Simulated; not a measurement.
# N on a two-dimensional sheet of GaO of the M2X2 type: a line through an energy map

How does the energy of N on a two-dimensional sheet of GaO of the M2X2 type (4 atoms of substrate and one adsorbate in a 1 × 1 cell) vary with height of N5 above the plane of O3, at position of N5 along the long diagonal of the hexagonal surface cell, from above O3 = 1.78 Å?

Computed with an electronic-structure code (DFT PBE+D3(BJ), scalar-relativistic, plane waves, PAW, unless a step's input says otherwise).

20 further runs of the same task are left out: 20 set aside as unsound or not needed. Runs told in other sessions of the task aren't counted.

## 1. The system as given

Symmetry: P-6m2, No. 187, hexagonal system. Conventional cell: a = 3.083 Å, b = 3.083 Å, c = 20.971 Å, α = 90.00°, β = 90.00°, γ = 120.00°. Ga (site symmetry 3m) has 3 O at 1.93 Å in its first shell of neighbours. O (site symmetry 3m) has 3 Ga at 1.93 Å in its first shell of neighbours.

Structure file:

```xyz
4
Lattice="3.0832 0.0000 0.0000 -1.5416 2.6701 0.0000 0.0000 0.0000 20.9707" Properties=species:S:1:pos:R:3 pbc="T T T"
Ga    0.0000    0.0000    7.2313
Ga    0.0000    0.0000    4.7393
O     0.0000    1.7801    7.9707
O     0.0000    1.7801    4.0000
```

This is the clean substrate in the cell of the map, relaxed beforehand with the same method.

## 2. The scan

Atoms count from 1 in the order of the input.

N is moved along a line over the surface and along the normal, above a rigid substrate.

The axes are (1) position of N5 along the long diagonal of the hexagonal surface cell, from above O3: 9 values from 0.00 to 4.75 Å, periodic; (2) height of N5 above the plane of O3: 8 values from −0.30 to 3.13 Å.

Nothing else is relaxed. Points are written as (first, second).

## 3. Point (1.78 Å, −0.30 Å)

A dipole layer in the vacuum cancels the field that periodic copies would set up if the slab's two faces differ.

File input.yaml:

```yaml
crystal:
  lattice:
    - [3.0831937145, 0.0, 0.0]
    - [-1.5415968572, 2.6701240815, 0.0]
    - [0.0, 0.0, 20.9706664924]
  atoms:
    - { symbol: Ga, position: [0.0, 0.0, 0.3448307278] }
    - { symbol: Ga, position: [0.0, 0.0, 0.2259983633] }
    - { symbol: O, position: [0.3333333333, 0.6666666667, 0.3800864648] }
    - { symbol: O, position: [0.3333333333, 0.6666666667, 0.1907426262] }
    - { symbol: "N", position: [0.6666666667, 0.3333333333, 0.3657807679], spin: 3.0 }
basis:
  ecutwfc: 420
kpoints:
  mp_grid: { grid: [9, 9, 1] }
hamiltonian:
  xc: pbe
  pseudopotentials: { kind: paw, paw: { folder: soft_1 } }
  dispersion: d3bj
scf:
  occupations: { method: gaussian, width: 0.05 }
output:
  forces: true
  eigenvalues: true
  populations: true
magnetization:
  spin_polarized: true
efield:
  axis: 3
  dipole_correction: true
  ramp_width: 0.04
```

Started as:

```bash
$ dft run input.yaml --threads 1 --pin off --max-ram 3072MiB --backend cpu --events-out ev --progress --plain --runs-dir out
```

Standard output (excerpt; [...] marks lines left out):

```text
Warning: RAYON_NUM_THREADS=1 ignored (pool sized by the plan → 1); use --threads N
[...]
Pseudopotentials: kind: paw
Pseudopotential: Ga, paw, valence charge 13, recommended cutoff 420 eV (normal), <dir>
Pseudopotential: O, paw, valence charge 6, recommended cutoff 420 eV (normal), <dir>
Pseudopotential: N, paw, valence charge 5, recommended cutoff 420 eV (normal), <dir>
Functional definition: PBE
[...]
Crystal: 5 atoms, lattice volume = 172.641 Å³
Basis set: ecut = 420 eV, 3371 PW (Γ), exchange–correlation on 48×48×288 points (8 copies of the dense FFT grid, shifted against one another)
Bands: 28, of which v1, the nominal top of the filled ones, is band 22 counted from 1 (21 counted from 0)
Symmetry: 6 space group operations
k-points: 12 of 81 (time reversal used)
[...]
Starting moments: Σ|m| = 3 μB on 1 of 5 sites
[...]
SCF iter   1: F=—  HF=-9078.097496 eV  |F-HF|=—  |Δ(HF+E_count)|=         —  Δρ=5.41e-2 (↑4.92e-2 ↓5.41e-2)  dr2=1.36e1  dr2_m=1.45e0  M=1.764 μB ∫|m|=1.793 μB  β_m=0.30  ethr=3.10e-3  p=-0.000 e·Å  D=-9.66e-7 V/Å  ΔV_dip=0.00 eV  dr2_dipole=2.11e-1  V_vac-E_F(+/−)=8.30/8.30 eV  ⟨swp⟩=7.2 [...]
spin-set hold released at iteration 8 (site moments contracting): the magnetisation degrees of freedom join the quasi-Newton model from the next iteration; the mixer history was flushed
[...]
density mixer auto → broyden: gapped, with few screened modes (density of states about μ 0.80 of a free-electron gas's, 14 screened modes)
[...]
SCF converged after 18 iterations
Magnetization: 0.6137 μB (21.8069 up, 21.1931 down)
Absolute magnetization: 0.6228 μB (∫|ρ↑−ρ↓|, with the PAW one-centre terms)
Spin contamination: 0.0034 ħ² per cell (⟨S²⟩ above its minimum at these occupations)
Per-site moments (μB) at R_I (Å): [(0.013579736726375795, 0.756317471171975), (0.011449536157948694, 0.7950997866076598), (0.14554444664957017, 0.7446389962905141), (0.05263995210709619, 0.7950997866076598), (0.2511060907768591, 0.7446389962905141)]
Free energy (F): -9076.915893 eV
[...]
E sigma→0 (E₀):  -9076.914383 eV
Entropy (-TS):   -0.003020 eV (-0.604 meV/atom)
Fermi energy:    -0.603664 eV
Dipole field:    D = 0.029162 V/Å  (p = 0.027822 e·Å, saw-weighted, corrected)
Work function:   Φ+ = 5.0984 eV   Φ− = 5.7100 eV
Levels:          The Fermi level and band energies are counted from a zero that moves with the ramp; work functions are not
[...]
--- Forces (eV/Å), atoms counted from 1 ---
  atom   1  Ga     0.00000000    -0.00000000    -4.35500117
  atom   2  Ga    -0.00000000    -0.00000000    -0.29285676
  atom   3  O     -0.00000000     0.00000000     4.76541916
  atom   4  O      0.00000000     0.00000000     0.00621740
  atom   5  N      0.00000000     0.00000000    -0.12374383
[...]
--- Band table (eV; the first three rows and the last of 24) ---
[...]
--- Löwdin populations: 5 sites ---
  site symbol       q [e]    m [muB]
     0     Ga     12.1708     0.0118
     1     Ga     12.2896     0.0477
     2      O      6.3501     0.1543
     3      O      6.6336     0.0597
     4      N      5.3954     0.3353
  spilling = 0.003734 (of n_electrons = 43.000000)
```

It took 24 s on 1 thread of Arm Neoverse V1, shared host; peak memory 0.41 GiB.

This gives work function 5.10 eV (top face), 5.71 eV (bottom face); dipole along +c 0.028 e·Å per cell.

## 4. The run at (1.78 Å, 0.16 Å)

input.yaml: that of step 3 with these lines changed.

```diff
@@ -10,3 +10,3 @@
     - { symbol: O, position: [0.3333333333, 0.6666666667, 0.1907426262] }
-    - { symbol: "N", position: [0.6666666667, 0.3333333333, 0.3657807679], spin: 3.0 }
+    - { symbol: "N", position: [0.6666666667, 0.3333333333, 0.3877161699], spin: 3.0 }
 basis:
```

Started as:

```bash
$ dft run input.yaml --threads 1 --pin off --max-ram 3072MiB --backend cpu --events-out ev --progress --plain --runs-dir out
```

Standard output (excerpt; [...] marks lines left out):

```text
Warning: RAYON_NUM_THREADS=1 ignored (pool sized by the plan → 1); use --threads N
[...]
[... 5 set-up lines as earlier in the session ...]
[...]
Crystal: 5 atoms, lattice volume = 172.641 Å³
Basis set: ecut = 420 eV, 3371 PW (Γ), exchange–correlation on 48×48×288 points (8 copies of the dense FFT grid, shifted against one another)
Bands: 28, of which v1, the nominal top of the filled ones, is band 22 counted from 1 (21 counted from 0)
[... 1 set-up line as earlier in the session ...]
k-points: 12 of 81 (time reversal used)
[...]
Starting moments: Σ|m| = 3 μB on 1 of 5 sites
[...]
WARN: the starting moments were not kept: the SCF closed with an absolute magnetisation of 2.2e-4 μB, where they sum to 3 μB in size (1 site). That is at most 0.1 of that sum. Measured as dr2_m measures the in/out step, that magnetisation stands 3.2e-8 eV from none, at or under the [...]
Free energy (F): -9077.499633 eV
[...]
E sigma→0 (E₀):  -9077.498537 eV
Entropy (-TS):   -0.002192 eV (-0.438 meV/atom)
Fermi energy:    -1.212310 eV
Dipole field:    D = -0.003628 V/Å  (p = -0.003461 e·Å, saw-weighted, corrected)
Work function:   Φ+ = 6.2225 eV   Φ− = 6.1464 eV
Levels:          The Fermi level and band energies are counted from a zero that moves with the ramp; work functions are not
[...]
--- Forces (eV/Å), atoms counted from 1 ---
  atom   1  Ga     0.00000000    -0.00000000    -4.35697892
  atom   2  Ga    -0.00000000     0.00000000     0.01733715
  atom   3  O     -0.00000000     0.00000000     1.67296067
  atom   4  O      0.00000000     0.00000000     0.03821676
  atom   5  N      0.00000000     0.00000000     2.62846492
[...]
--- Band table (eV; the first three rows and the last of 24) ---
[...]
--- Löwdin populations: 5 sites ---
  site symbol       q [e]    m [muB]
     0     Ga     12.2824    -0.0000
     1     Ga     12.2867    -0.0000
     2      O      6.2966    -0.0001
     3      O      6.6479     0.0000
     4      N      5.3217    -0.0001
  spilling = 0.003827 (of n_electrons = 43.000000)
```

It took 36 s on 1 thread of Arm Neoverse V1, shared host; peak memory 0.41 GiB.

This gives work function 6.22 eV (top face), 6.15 eV (bottom face).

## 5. The run at (1.78 Å, 1.07 Å)

input.yaml: that of step 4 with these lines changed.

```diff
@@ -10,3 +10,3 @@
     - { symbol: O, position: [0.3333333333, 0.6666666667, 0.1907426262] }
-    - { symbol: "N", position: [0.6666666667, 0.3333333333, 0.3877161699], spin: 3.0 }
+    - { symbol: "N", position: [0.6666666667, 0.3333333333, 0.4311101173], spin: 3.0 }
 basis:
```

Started as:

```bash
$ dft run input.yaml --threads 1 --pin off --max-ram 3072MiB --backend cpu --events-out ev --progress --plain --runs-dir out
```

Standard output (excerpt; [...] marks lines left out):

```text
Warning: RAYON_NUM_THREADS=1 ignored (pool sized by the plan → 1); use --threads N
[...]
[... 5 set-up lines as earlier in the session ...]
[...]
Crystal: 5 atoms, lattice volume = 172.641 Å³
Basis set: ecut = 420 eV, 3371 PW (Γ), exchange–correlation on 48×48×288 points (8 copies of the dense FFT grid, shifted against one another)
Bands: 28, of which v1, the nominal top of the filled ones, is band 22 counted from 1 (21 counted from 0)
[... 1 set-up line as earlier in the session ...]
k-points: 12 of 81 (time reversal used)
[...]
Starting moments: Σ|m| = 3 μB on 1 of 5 sites
[...]
Free energy (F): -9079.362796 eV
[...]
E sigma→0 (E₀):  -9079.362694 eV
Entropy (-TS):   -0.000203 eV (-0.041 meV/atom)
Fermi energy:    -1.199173 eV
Dipole field:    D = -0.042596 V/Å  (p = -0.040640 e·Å, saw-weighted, corrected)
Work function:   Φ+ = 6.7043 eV   Φ− = 5.8111 eV
Levels:          The Fermi level and band energies are counted from a zero that moves with the ramp; work functions are not
[...]
--- Forces (eV/Å), atoms counted from 1 ---
  atom   1  Ga     0.00000000    -0.00000000    -0.67806758
  atom   2  Ga    -0.00000000     0.00000000    -0.06042401
  atom   3  O      0.00000000    -0.00000000    -2.90336564
  atom   4  O      0.00000000     0.00000000     0.02593098
  atom   5  N     -0.00000000     0.00000000     3.61581928
[...]
--- Band table (eV; the first three rows and the last of 24) ---
[...]
--- Löwdin populations: 5 sites ---
  site symbol       q [e]    m [muB]
     0     Ga     12.3948     0.0740
     1     Ga     12.2835     0.0402
     2      O      6.5057     0.2781
     3      O      6.6445     0.0321
     4      N      5.0530     2.5551
  spilling = 0.002757 (of n_electrons = 43.000000)
```

Wall time 21 s (1 thread of Arm Neoverse V1, shared host); peak memory 0.41 GiB.

This gives gap on the mesh 0.13 eV (a mesh can miss band crossings, so it may be none); dipole along +c -0.041 e·Å per cell.

## 6. Point (1.78 Å, 1.53 Å)

input.yaml: that of step 5 with these lines changed.

```diff
@@ -10,3 +10,3 @@
     - { symbol: O, position: [0.3333333333, 0.6666666667, 0.1907426262] }
-    - { symbol: "N", position: [0.6666666667, 0.3333333333, 0.4311101173], spin: 3.0 }
+    - { symbol: "N", position: [0.6666666667, 0.3333333333, 0.4530455194], spin: 3.0 }
 basis:
```

Started as:

```bash
$ dft run input.yaml --threads 1 --pin off --max-ram 3072MiB --backend cpu --events-out ev --progress --plain --runs-dir out
```

Standard output (excerpt; [...] marks lines left out):

```text
[...]
this state was not tested for a lower state beside it, because the mixer in use, unlike msr1, does not test its closes by its own steps (another_mixer; see scf.mixing.algorithm and scf.lower_state_search)
SCF converged after 15 iterations
Magnetization: 3.0000 μB (23.0000 up, 20.0000 down)
Absolute magnetization: 3.0056 μB (∫|ρ↑−ρ↓|, with the PAW one-centre terms)
Spin contamination: 0.0041 ħ² per cell (⟨S²⟩ above its minimum at these occupations)
Per-site moments (μB) at R_I (Å): [(0.009799641258342257, 0.7950997862758568), (0.005627813044184829, 0.7950997866076598), (0.12762956691289284, 0.7950997862758568), (0.018374685995180842, 0.7950997866076598), (2.3395785640173012, 0.9682416738105365)]
Free energy (F): -9080.478906 eV
[...]
E sigma→0 (E₀):  -9080.478906 eV
Fermi energy:    -1.378996 eV
Dipole field:    D = -0.038945 V/Å  (p = -0.037156 e·Å, saw-weighted, corrected)
Work function:   Φ+ = 6.8358 eV   Φ− = 6.0192 eV
Levels:          The Fermi level and band energies are counted from a zero that moves with the ramp; work functions are not
[...]
--- Forces (eV/Å), atoms counted from 1 ---
  atom   1  Ga    -0.00000000    -0.00000000    -0.13668721
  atom   2  Ga    -0.00000000    -0.00000000    -0.04691008
  atom   3  O      0.00000000    -0.00000000    -1.30068677
  atom   4  O      0.00000000     0.00000000     0.02106129
  atom   5  N     -0.00000000     0.00000000     1.46315222
[...]
--- Band table (eV; the first three rows and the last of 24) ---
[...]
--- Löwdin populations: 5 sites ---
  site symbol       q [e]    m [muB]
     0     Ga     12.3795     0.0317
     1     Ga     12.2862     0.0249
     2      O      6.5702     0.1278
     3      O      6.6449     0.0206
     4      N      5.0111     2.7889
  spilling = 0.002516 (of n_electrons = 43.000000)
```

It took 20 s on 1 thread of Arm Neoverse V1, shared host; peak memory 0.41 GiB.

From the log: gap on the mesh 0.79 eV; ionisation potential 7.23 eV (top face), 6.42 eV (bottom face); electron affinity 6.44 eV (top face), 5.63 eV (bottom face); dipole along +c -0.037 e·Å per cell.

## 7. Point (1.78 Å, 2.43 Å)

input.yaml: that of step 6 with these lines changed.

```diff
@@ -10,3 +10,3 @@
     - { symbol: O, position: [0.3333333333, 0.6666666667, 0.1907426262] }
-    - { symbol: "N", position: [0.6666666667, 0.3333333333, 0.4530455194], spin: 3.0 }
+    - { symbol: "N", position: [0.6666666667, 0.3333333333, 0.4959626103], spin: 3.0 }
 basis:
```

Started as:

```bash
$ dft run input.yaml --threads 1 --pin off --max-ram 3072MiB --backend cpu --events-out ev --progress --plain --runs-dir out
```

Standard output (excerpt; [...] marks lines left out):

```text
Warning: RAYON_NUM_THREADS=1 ignored (pool sized by the plan → 1); use --threads N
[...]
[... 5 set-up lines as earlier in the session ...]
[...]
Crystal: 5 atoms, lattice volume = 172.641 Å³
Basis set: ecut = 420 eV, 3371 PW (Γ), exchange–correlation on 48×48×288 points (8 copies of the dense FFT grid, shifted against one another)
Bands: 28, of which v1, the nominal top of the filled ones, is band 22 counted from 1 (21 counted from 0)
[... 1 set-up line as earlier in the session ...]
k-points: 12 of 81 (time reversal used)
[...]
Starting moments: Σ|m| = 3 μB on 1 of 5 sites
[...]
Free energy (F): -9080.981099 eV
[...]
E sigma→0 (E₀):  -9080.981099 eV
Fermi energy:    -1.348707 eV
Dipole field:    D = -0.016354 V/Å  (p = -0.015603 e·Å, saw-weighted, corrected)
Work function:   Φ+ = 6.5059 eV   Φ− = 6.1629 eV
Levels:          The Fermi level and band energies are counted from a zero that moves with the ramp; work functions are not
[...]
--- Forces (eV/Å), atoms counted from 1 ---
  atom   1  Ga    -0.00000000    -0.00000000     0.06154214
  atom   2  Ga    -0.00000000    -0.00000000    -0.00528990
  atom   3  O      0.00000000    -0.00000000    -0.14070602
  atom   4  O      0.00000000     0.00000000     0.00402313
  atom   5  N     -0.00000000     0.00000000     0.08043158
[...]
--- Band table (eV; the first three rows and the last of 24) ---
[...]
--- Löwdin populations: 5 sites ---
  site symbol       q [e]    m [muB]
     0     Ga     12.3351     0.0023
     1     Ga     12.2924     0.0043
     2      O      6.6286     0.0238
     3      O      6.6453     0.0050
     4      N      4.9896     2.9639
  spilling = 0.002534 (of n_electrons = 43.000000)
```

Wall time 19 s (1 thread of Arm Neoverse V1, shared host); peak memory 0.41 GiB.

Read from this run: gap on the mesh 1.36 eV; ionisation potential 7.18 eV (top face), 6.84 eV (bottom face); electron affinity 5.83 eV (top face), 5.49 eV (bottom face); dipole along +c -0.016 e·Å per cell.

## 8. Point (1.78 Å, 3.13 Å)

input.yaml: that of step 7 with these lines changed.

```diff
@@ -10,3 +10,3 @@
     - { symbol: O, position: [0.3333333333, 0.6666666667, 0.1907426262] }
-    - { symbol: "N", position: [0.6666666667, 0.3333333333, 0.4959626103], spin: 3.0 }
+    - { symbol: "N", position: [0.6666666667, 0.3333333333, 0.5293425698], spin: 3.0 }
 basis:
```

Started as:

```bash
$ dft run input.yaml --threads 1 --pin off --max-ram 3072MiB --backend cpu --events-out ev --progress --plain --runs-dir out
```

Standard output (excerpt; [...] marks lines left out):

```text
[...]
this state was not tested for a lower state beside it, because the mixer in use, unlike msr1, does not test its closes by its own steps (another_mixer; see scf.mixing.algorithm and scf.lower_state_search)
SCF converged after 12 iterations
Magnetization: 3.0000 μB (23.0000 up, 20.0000 down)
Absolute magnetization: 3.0038 μB (∫|ρ↑−ρ↓|, with the PAW one-centre terms)
Spin contamination: 0.0026 ħ² per cell (⟨S²⟩ above its minimum at these occupations)
Per-site moments (μB) at R_I (Å): [(8.732112422033141e-5, 0.7950997862758568), (0.00024485827360532105, 0.7950997866076598), (0.006972666308559965, 0.7950997862758568), (0.001284755834755699, 0.7950997866076598), (2.796235248785273, 1.2718174072204125)]
Free energy (F): -9080.979311 eV
[...]
E sigma→0 (E₀):  -9080.979311 eV
Fermi energy:    -1.297968 eV
Dipole field:    D = -0.005734 V/Å  (p = -0.005470 e·Å, saw-weighted, corrected)
Work function:   Φ+ = 6.3188 eV   Φ− = 6.1986 eV
Levels:          The Fermi level and band energies are counted from a zero that moves with the ramp; work functions are not
[...]
--- Forces (eV/Å), atoms counted from 1 ---
  atom   1  Ga    -0.00000000    -0.00000000     0.04233363
  atom   2  Ga    -0.00000000    -0.00000000     0.00173478
  atom   3  O      0.00000000    -0.00000000    -0.00563110
  atom   4  O      0.00000000     0.00000000     0.00050796
  atom   5  N      0.00000000    -0.00000000    -0.03895143
[...]
--- Band table (eV; the first three rows and the last of 24) ---
[...]
--- Löwdin populations: 5 sites ---
  site symbol       q [e]    m [muB]
     0     Ga     12.3144     0.0008
     1     Ga     12.2958     0.0008
     2      O      6.6406     0.0057
     3      O      6.6454     0.0015
     4      N      4.9915     2.9905
  spilling = 0.002610 (of n_electrons = 43.000000)
```

Run time: 15 s. Hardware: 1 thread of Arm Neoverse V1, shared host; peak memory 0.4 GiB.

Read from this run: gap on the mesh 1.58 eV; ionisation potential 7.11 eV (top face), 6.99 eV (bottom face); electron affinity 5.53 eV (top face), 5.41 eV (bottom face); dipole along +c -0.005 e·Å per cell.

(Part 1 of 2 ends here.)
